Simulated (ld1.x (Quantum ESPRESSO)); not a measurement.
# Curium: generating and testing a PAW potential, part 2 of 2

Do these settings give a usable potential? It is generated, then checked for transferability, scattering, ghosts and hardness.

ld1.x (Quantum ESPRESSO) 7.5; PBEsol, scalar-relativistic. Earlier steps stand in the parts before.

**3. Testing the new file in other configurations**

Cm.test.in

```
 &input
   title='Cm', zed=96., rel=1, dft='PBESOL', iswitch=2,
   config='[Rn] 5f7 6d1 7s0 7p0'
 /
 &test
   file_pseudo='Cm.UPF', nconf=8,
   configts(1)='5f7 6s2 6p6 6d1 7s0 7p0',
   configts(2)='5f7 6s2 6p6 6d1 7s2 7p0',
   configts(3)='5f7 6s2 6p6 6d1 7s1 7p0',
   configts(4)='5f7 6s2 6p6 6d0 7s0 7p0',
   configts(5)='5f7 6s2 6p6 6d1 7s0 7p1',
   configts(6)='5f7 6s2 6p6 6d1.5 7s1.5 7p0',
   configts(7)='5f7 6s2 6p6 6d2 7s0 7p0',
   configts(8)='5f7 6s2 6p6 6d1 7s1 7p1'
 /
```

The run is started by

```
$ ld1.x < Cm.test.in > Cm.test.out
```

Cm.test.out, the pseudopotential blocks:

```text
     ---------------------- Testing the pseudopotential ----------------------

     Cm
     scalar relativistic calculation

     atomic number is 96.00   valence charge is 18.00
     dft =SLA  PW   PSX  PSC   lsd =0 sic =0 latt =0  beta=0.20 tr2=1.0E-14
     mesh =1295 r(mesh) = 100.54967 xmin = -7.00 dx = 0.01250

     n l     nl             e AE (Ry)        e PS (Ry)    De AE-PS (Ry)
     4 3     5F   1( 7.00)       -1.51942       -1.51942        0.00000
     1 0     6S   1( 2.00)       -5.14766       -5.14766       -0.00000
     2 1     6P   1( 6.00)       -2.92835       -2.92835       -0.00000
     3 2     6D   1( 1.00)       -1.06583       -1.06583        0.00000
     2 0     7S   1( 0.00)       -1.16038       -1.16038        0.00000
     3 1     7P   1( 0.00)       -0.76060       -0.76060       -0.00000

     eps = 3.3E-15  iter =  3

     Etot =  -62435.007173 Ry,  -31217.503586 Ha, -849471.547726 eV
     Etotps = -1164.980099 Ry,    -582.490049 Ha,  -15850.361720 eV

     Ekin =     390.464641 Ry,     195.232320 Ha,    5312.542076 eV
     Encl =    -707.287556 Ry,    -353.643778 Ha,   -9623.137434 eV
     Ehrt =     156.501111 Ry,      78.250556 Ha,    2129.306094 eV
     Ecxc =   -1004.658295 Ry,    -502.329148 Ha,  -13669.072456 eV
     (Ecc =     -99.904289 Ry,     -49.952145 Ha,   -1359.267104 eV)

     ---------------------- End of pseudopotential test ----------------------

     ---------------------- Testing the pseudopotential ----------------------

     Cm
     [...]
     n l     nl             e AE (Ry)        e PS (Ry)    De AE-PS (Ry)
     4 3     5F   1( 7.00)       -0.50037       -0.50102        0.00065
     1 0     6S   1( 2.00)       -4.12400       -4.12459        0.00059
     2 1     6P   1( 6.00)       -1.90919       -1.90966        0.00047
     3 2     6D   1( 1.00)       -0.14932       -0.14977        0.00045
     2 0     7S   1( 2.00)       -0.33498       -0.33510        0.00012
     3 1     7P   1( 0.00)       -0.07955       -0.07966        0.00011

     eps = 2.9E-15  iter = 15

     Etot =  -62436.475994 Ry,  -31218.237997 Ha, -849491.532050 eV
     Etotps = -1166.449972 Ry,    -583.224986 Ha,  -15870.360357 eV
     dEtot_ae =      -1.468821 Ry
     dEtot_ps =      -1.469873 Ry,   Delta E=       0.001052 Ry

     [...]
     ---------------------- End of pseudopotential test ----------------------

     ---------------------- Testing the pseudopotential ----------------------

     Cm
     [...]
     n l     nl             e AE (Ry)        e PS (Ry)    De AE-PS (Ry)
     4 3     5F   1( 7.00)       -0.97332       -0.97378        0.00046
     1 0     6S   1( 2.00)       -4.59854       -4.59899        0.00045
     2 1     6P   1( 6.00)       -2.38313       -2.38350        0.00038
     3 2     6D   1( 1.00)       -0.57819       -0.57850        0.00031
     2 0     7S   1( 1.00)       -0.72878       -0.72892        0.00014
     3 1     7P   1( 0.00)       -0.39938       -0.39951        0.00013

     eps = 5.3E-15  iter = 17

     Etot =  -62435.948403 Ry,  -31217.974201 Ha, -849484.353814 eV
     Etotps = -1165.921933 Ry,    -582.960966 Ha,  -15863.176020 eV
     dEtot_ae =      -0.941230 Ry
     dEtot_ps =      -0.941834 Ry,   Delta E=       0.000604 Ry

     [...]
     ---------------------- End of pseudopotential test ----------------------

     ---------------------- Testing the pseudopotential ----------------------

     Cm
     [...]
     n l     nl             e AE (Ry)        e PS (Ry)    De AE-PS (Ry)
     4 3     5F   1( 7.00)       -2.25877       -2.25885        0.00008
     1 0     6S   1( 2.00)       -5.89396       -5.89326       -0.00070
     2 1     6P   1( 6.00)       -3.65394       -3.65318       -0.00076
     3 2     6D   1( 0.00)       -1.69603       -1.69499       -0.00103
     2 0     7S   1( 0.00)       -1.69916       -1.69891       -0.00024
     3 1     7P   1( 0.00)       -1.20874       -1.20820       -0.00054

     eps = 3.5E-16  iter = 13

     Etot =  -62433.632362 Ry,  -31216.816181 Ha, -849452.842467 eV
     Etotps = -1163.605278 Ry,    -581.802639 Ha,  -15831.656330 eV
     dEtot_ae =       1.374811 Ry
     dEtot_ps =       1.374821 Ry,   Delta E=      -0.000010 Ry

     [...]
     ---------------------- End of pseudopotential test ----------------------

     ---------------------- Testing the pseudopotential ----------------------

     Cm
     [...]
     n l     nl             e AE (Ry)        e PS (Ry)    De AE-PS (Ry)
     4 3     5F   1( 7.00)       -1.08579       -1.08598        0.00019
     1 0     6S   1( 2.00)       -4.71339       -4.71383        0.00044
     2 1     6P   1( 6.00)       -2.49525       -2.49565        0.00040
     3 2     6D   1( 1.00)       -0.66275       -0.66303        0.00028
     2 0     7S   1( 0.00)       -0.79500       -0.79512        0.00012
     3 1     7P   1( 1.00)       -0.46029       -0.46038        0.00009

     eps = 3.9E-15  iter = 12

     Etot =  -62435.616402 Ry,  -31217.808201 Ha, -849479.836706 eV
     Etotps = -1165.589766 Ry,    -582.794883 Ha,  -15858.656663 eV
     dEtot_ae =      -0.609229 Ry
     dEtot_ps =      -0.609667 Ry,   Delta E=       0.000438 Ry

     [...]
     ---------------------- End of pseudopotential test ----------------------

     ---------------------- Testing the pseudopotential ----------------------

     Cm
     [...]
     n l     nl             e AE (Ry)        e PS (Ry)    De AE-PS (Ry)
     4 3     5F   1( 7.00)       -0.47094       -0.47175        0.00081
     1 0     6S   1( 2.00)       -4.09296       -4.09386        0.00090
     2 1     6P   1( 6.00)       -1.88098       -1.88174        0.00076
     3 2     6D   1( 1.50)       -0.13413       -0.13478        0.00065
     2 0     7S   1( 1.50)       -0.32448       -0.32461        0.00013
     3 1     7P   1( 0.00)       -0.07671       -0.07678        0.00008

     eps = 8.4E-15  iter = 13

     Etot =  -62436.382063 Ry,  -31218.191031 Ha, -849490.254058 eV
     Etotps = -1166.356138 Ry,    -583.178069 Ha,  -15869.083690 eV
     dEtot_ae =      -1.374890 Ry
     dEtot_ps =      -1.376039 Ry,   Delta E=       0.001149 Ry

     [...]
     ---------------------- End of pseudopotential test ----------------------

     ---------------------- Testing the pseudopotential ----------------------

     Cm
     [...]
     n l     nl             e AE (Ry)        e PS (Ry)    De AE-PS (Ry)
     4 3     5F   1( 7.00)       -0.88241       -0.88316        0.00075
     1 0     6S   1( 2.00)       -4.50385       -4.50496        0.00112
     2 1     6P   1( 6.00)       -2.29596       -2.29705        0.00110
     3 2     6D   1( 2.00)       -0.51949       -0.52044        0.00096
     2 0     7S   1( 0.00)       -0.68372       -0.68402        0.00030
     3 1     7P   1( 0.00)       -0.37103       -0.37126        0.00023

     eps = 2.9E-15  iter = 16

     Etot =  -62435.791021 Ry,  -31217.895511 Ha, -849482.212524 eV
     Etotps = -1165.764730 Ry,    -582.882365 Ha,  -15861.037171 eV
     dEtot_ae =      -0.783848 Ry
     dEtot_ps =      -0.784631 Ry,   Delta E=       0.000783 Ry

     [...]
     ---------------------- End of pseudopotential test ----------------------

     ---------------------- Testing the pseudopotential ----------------------

     Cm
     [...]
     n l     nl             e AE (Ry)        e PS (Ry)    De AE-PS (Ry)
     4 3     5F   1( 7.00)       -0.61660       -0.61720        0.00060
     1 0     6S   1( 2.00)       -4.24207       -4.24273        0.00066
     2 1     6P   1( 6.00)       -2.02596       -2.02649        0.00053
     3 2     6D   1( 1.00)       -0.23727       -0.23763        0.00036
     2 0     7S   1( 1.00)       -0.40594       -0.40606        0.00012
     3 1     7P   1( 1.00)       -0.13333       -0.13341        0.00008

     eps = 4.2E-15  iter = 16

     Etot =  -62436.211982 Ry,  -31218.105991 Ha, -849487.939989 eV
     Etotps = -1166.185808 Ry,    -583.092904 Ha,  -15866.766229 eV
     dEtot_ae =      -1.204809 Ry
     dEtot_ps =      -1.205709 Ry,   Delta E=       0.000900 Ry

     [...]
     ---------------------- End of pseudopotential test ----------------------
```

Energies count from the reference configuration 5f7 6s2 6p6 6d1 7s0 7p0; the error is all-electron less pseudo.

| valence configuration | charge | ΔE all-electron (eV) | error AE − PS (meV) |
| --- | --- | --- | --- |
| 5f7 6s2 6p6 6d1 7s2 7p0 | 0 | -19.984 | +14 |
| 5f7 6s2 6p6 6d1 7s1 7p0 | +1 | -12.806 | +8.2 |
| 5f7 6s2 6p6 6d0 7s0 7p0 | +3 | 18.705 | -0.1 |
| 5f7 6s2 6p6 6d1 7s0 7p1 | +1 | -8.289 | +6.0 |
| 5f7 6s2 6p6 6d1.5 7s1.5 7p0 | 0 | -18.706 | +16 |
| 5f7 6s2 6p6 6d2 7s0 7p0 | +1 | -10.665 | +11 |
| 5f7 6s2 6p6 6d1 7s1 7p1 | 0 | -16.392 | +12 |

**4. Does it scatter like the atom?**

Taken from the files of the generation run. The phase is arctan(r·u′/u) with u = r·R, unwrapped, with energies in Ry. A pole is an energy at which the radial function vanishes at the test radius. The pseudo phase is shifted by a multiple of π to meet the all-electron one at the reference energy. Levels narrower than the energy grid can be missing from the poles. The last column is the largest difference on the grid between −1 and +1 Ry.

| channel | radius (bohr) | reference (Ry) | poles AE | poles PS | window around the reference with phases within 0.05 rad (Ry) | largest difference near zero (rad) |
| --- | --- | --- | --- | --- | --- | --- |
| s | 3.60 | -1.16 | -5.15, -0.20, 4.90 | -5.15, -0.20 | below 1.9 | 0.001 |
| p | 3.60 | -0.76 | -2.89, 1.07 | -2.89, 0.91, 3.41 | below 1.4 | 0.018 |
| d | 3.60 | -1.07 | -0.73, 3.04 | -0.73, 2.96 | below 0.6 | 0.079 |
| f | 3.60 | -1.52 | -1.50, 1.52 | -1.50, 1.52 | the whole range | 0.004 |

Phases (rad) along the scan:

| E (Ry) | d AE | d PS | p AE | p PS |
| --- | --- | --- | --- | --- |
| -7.00 | 1.458 | 1.457 | 1.454 | 1.454 |
| -6.48 | 1.452 | 1.452 | 1.448 | 1.448 |
| -5.96 | 1.446 | 1.446 | 1.441 | 1.441 |
| -5.44 | 1.439 | 1.439 | 1.433 | 1.433 |
| -4.92 | 1.431 | 1.430 | 1.423 | 1.423 |
| -4.40 | 1.420 | 1.419 | 1.409 | 1.409 |
| -3.88 | 1.407 | 1.406 | 1.390 | 1.390 |
| -3.36 | 1.389 | 1.387 | 1.352 | 1.352 |
| -2.84 | 1.362 | 1.361 | -1.661 | -1.661 |
| -2.32 | 1.318 | 1.316 | -1.794 | -1.794 |
| -1.80 | 1.217 | 1.214 | -1.870 | -1.871 |
| -1.28 | 0.432 | 0.424 | -2.027 | -2.027 |
| -0.76 | -1.551 | -1.553 | -2.660 | -2.660 |
| -0.24 | -1.750 | -1.757 | -4.193 | -4.198 |
| 0.28 | -1.951 | -1.969 | -4.554 | -4.563 |
| 0.80 | -2.727 | -2.806 | -4.674 | -4.692 |
| 1.32 | -4.233 | -4.244 | -4.744 | -4.788 |
| 1.84 | -4.533 | -4.533 | -4.804 | -4.991 |
| 2.36 | -4.638 | -4.639 | -4.879 | -7.431 |
| 2.88 | -4.697 | -4.703 | -5.023 | -7.776 |
| 3.40 | -4.743 | -4.760 | -5.619 | -7.853 |
| 3.92 | -4.788 | -4.838 | -7.292 | -7.900 |
| 4.44 | -4.846 | -5.077 | -7.631 | -7.944 |
| 4.96 | -4.952 | -7.286 | -7.734 | -7.996 |

**5. Plane-wave convergence, by spherical Bessel functions**

A separate test, outside the generator: the pseudo-atom's Hamiltonian at the reference potential is diagonalised in spherical Bessel functions j_l(qr) that vanish at 20 bohr, with q² up to the cutoff.

All-electron valence levels (Ry): 6s -5.1477, 7s -1.1604, 6p -2.9284, 7p -0.7606, 6d -1.0658, 5f -1.5194. The lowest levels of each channel (Ry) by cutoff; the last column sums, over occupied levels, occupation times the distance from the level at 400 Ry. A positive value at high cutoff is not a bound level.

| cutoff (Ry) | s #1 | s #2 | p #1 | p #2 | d #1 | f #1 | Σ f·Δε (mRy) |
| --- | --- | --- | --- | --- | --- | --- | --- |
| 8 | -5.0725 | -1.1541 | -2.8934 | -0.7219 | -1.0635 | -0.3445 | 8588.8 |
| 21 | -5.1475 | -1.1603 | -2.9281 | -0.7601 | -1.0658 | -0.3874 | 7927.1 |
| 50 | -5.1477 | -1.1604 | -2.9284 | -0.7606 | -1.0658 | -0.6808 | 5872.0 |
| 90 | -5.1477 | -1.1604 | -2.9284 | -0.7606 | -1.0658 | -1.3652 | 1080.8 |
| 160 | -5.1477 | -1.1604 | -2.9284 | -0.7606 | -1.0658 | -1.5184 | 8.6 |
| 180 | -5.1477 | -1.1604 | -2.9284 | -0.7606 | -1.0658 | -1.5184 | 8.4 |
| 260 | -5.1477 | -1.1604 | -2.9284 | -0.7606 | -1.0658 | -1.5195 | 0.9 |
| 350 | -5.1477 | -1.1604 | -2.9284 | -0.7606 | -1.0658 | -1.5196 | 0.2 |
| 400 | -5.1477 | -1.1604 | -2.9284 | -0.7606 | -1.0658 | -1.5196 | 0.0 |

The sum stays within 10 mRy from 160 Ry and within 1 mRy from 260 Ry. The sum leaves out empty levels, which can need more. Ghost test: no level below the all-electron spectrum of its channel (s, p, d, f tested).

**6. Summary of results**

This closing draws on all 2 parts.

| quantity | value |
| --- | --- |
| cutoffs for 10 and 1 mRy, occupied levels | 160 Ry and 260 Ry |
| bound ghosts | none found |
| largest test error (AE − PS) | +16 meV, for 5f7 6s2 6p6 6d1.5 7s1.5 7p0 |
| largest phase difference near zero energy, channels read | 0.079 rad |
| lowest eigenvalue of the overlap (Bessel basis) | 0.138 (p) |
| density cutoff estimated by the generator | 855 Ry |

**Reading.** The worst unpolarised test, 5f7 6s2 6p6 6d1.5 7s1.5 7p0, is off by 16 meV on 18.7 eV; by total energies transferability rates as good. The potential is very hard: the looser tolerance needs 160 Ry. The slowest occupied level is 5f: taken alone it needs 200 Ry to come within 1 mRy, against 18 Ry for 6s. The Bessel-basis test finds no level below the valence levels. Of the channels read, d scatters worst near zero energy, by up to 0.08 rad. All of this concerns the isolated atom, not yet a solid.

Time and hardware: the run behind this took 3.6 s (wall time) on one thread of Intel Xeon 6975P-C. The machine was shared with other jobs, which can slow a run.
